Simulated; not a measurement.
A first try at a single point from an input written key by key of C₂H₈GeSi, SMILES [GeH3][CH]1C[SiH2]1, using the program through its Python package.

The script reads `input.yaml`:
```yaml
crystal:
  periodic: [false, false, false]
  atoms:
    - { symbol: Ge, position_ang: [-0.771, 1.1776, -0.9243] }
    - { symbol: C, position_ang: [-0.5596, -0.0981, 0.4762] }
    - { symbol: C, position_ang: [0.7719, -0.1024, 1.049] }
    - { symbol: Si, position_ang: [0.5547, -1.5557, -0.099] }
    - { symbol: H, position_ang: [-1.9839, 0.7592, -1.8665] }
    - { symbol: H, position_ang: [-1.1632, 2.609, -0.3011] }
    - { symbol: H, position_ang: [0.5001, 1.3582, -1.7775] }
    - { symbol: H, position_ang: [-1.3443, -0.3159, 1.1716] }
    - { symbol: H, position_ang: [1.5145, 0.6688, 0.7006] }
    - { symbol: H, position_ang: [0.8338, -0.3734, 2.1625] }
    - { symbol: H, position_ang: [1.2897, -1.3953, -1.2836] }
    - { symbol: H, position_ang: [0.4345, -2.7872, 0.726] }
basis:
  gaussian: { orbitals: def2-SVP }
hamiltonian:
  xc: hf
spin: 1
```

Script `deck_c2h8gesi.py`:
```python
"""C2H8GeSi through the session interface."""

import dft as az


def main() -> None:
    session = az.Session.from_deck("input.yaml")
    rep = session.plan(threads=1).execute().report

    for key in ("converged", "free_energy_ev", "reference_energy_ev", "n_frozen", "n_occupied", "n_virtual"):
        print(f"{key:22s} {rep[key]}")
    symbols = ["Ge", "C", "C", "Si", "H", "H", "H", "H", "H", "H", "H", "H"]


if __name__ == "__main__":
    main()
```

```console
$ python deck_c2h8gesi.py
Traceback (most recent call last):
  File "deck_c2h8gesi.py", line 16, in <module>
    main()
    ~~~~^^
  File "deck_c2h8gesi.py", line 7, in main
    session = az.Session.from_deck("input.yaml")
dft.RefusalError: YAML parse error: error: line 20 column 1: unknown field `spin`, expected one of crystal, accuracy, basis, kpoints, hamiltonian, magnetization, projection, total_charge, correlation, batch, efield, external_charges, scf, relax, neb, saddle, md, ramp, phonons, dielectric, real_time, elastic, magnetic_configurations, gw, evaluate, workflow, output, checkpoint, execution
  --> <input>:20:1
   |
18 | hamiltonian:
19 |   xc: hf
20 | spin: 1
   | ^ unknown field `spin`, expected one of crystal, accuracy, basis, kpoints, hamiltonian, magnetization, projection, total_charge, correlation, batch, efield, external_charges, scf, relax, neb, saddle, md, ramp, phonons, dielectric, real_time, elastic, magnetic_configurations, gw, evaluate, workflow, output, checkpoint, execution
```

What is wrong, and how is it mended?

The fault: unknown key. Mended:

```diff
--- input.yaml
+++ input.yaml
@@ -20 +19,0 @@
-spin: 1
```

The mended script runs so:

Output of `python deck_c2h8gesi.py`:
```text
converged              True
free_energy_ev         -66509.94185423022
reference_energy_ev    -66509.94185423022
n_frozen               0
n_occupied             [33, 33]
n_virtual              [85, 85]
```

Reading the output:
- Total energies depend on the basis set; only differences at equal settings carry meaning.
- The geometry is a force-field or estimated start, not a minimum of this method, and the basis set is short of its limit.
- Timing: 2.5 s on 1 thread of Intel(R) Xeon(R) 6975P-C (Granite Rapids) (shared host), peak memory 0.3 GiB.

(Lines on the test bed's own set-up are left out of the output.)
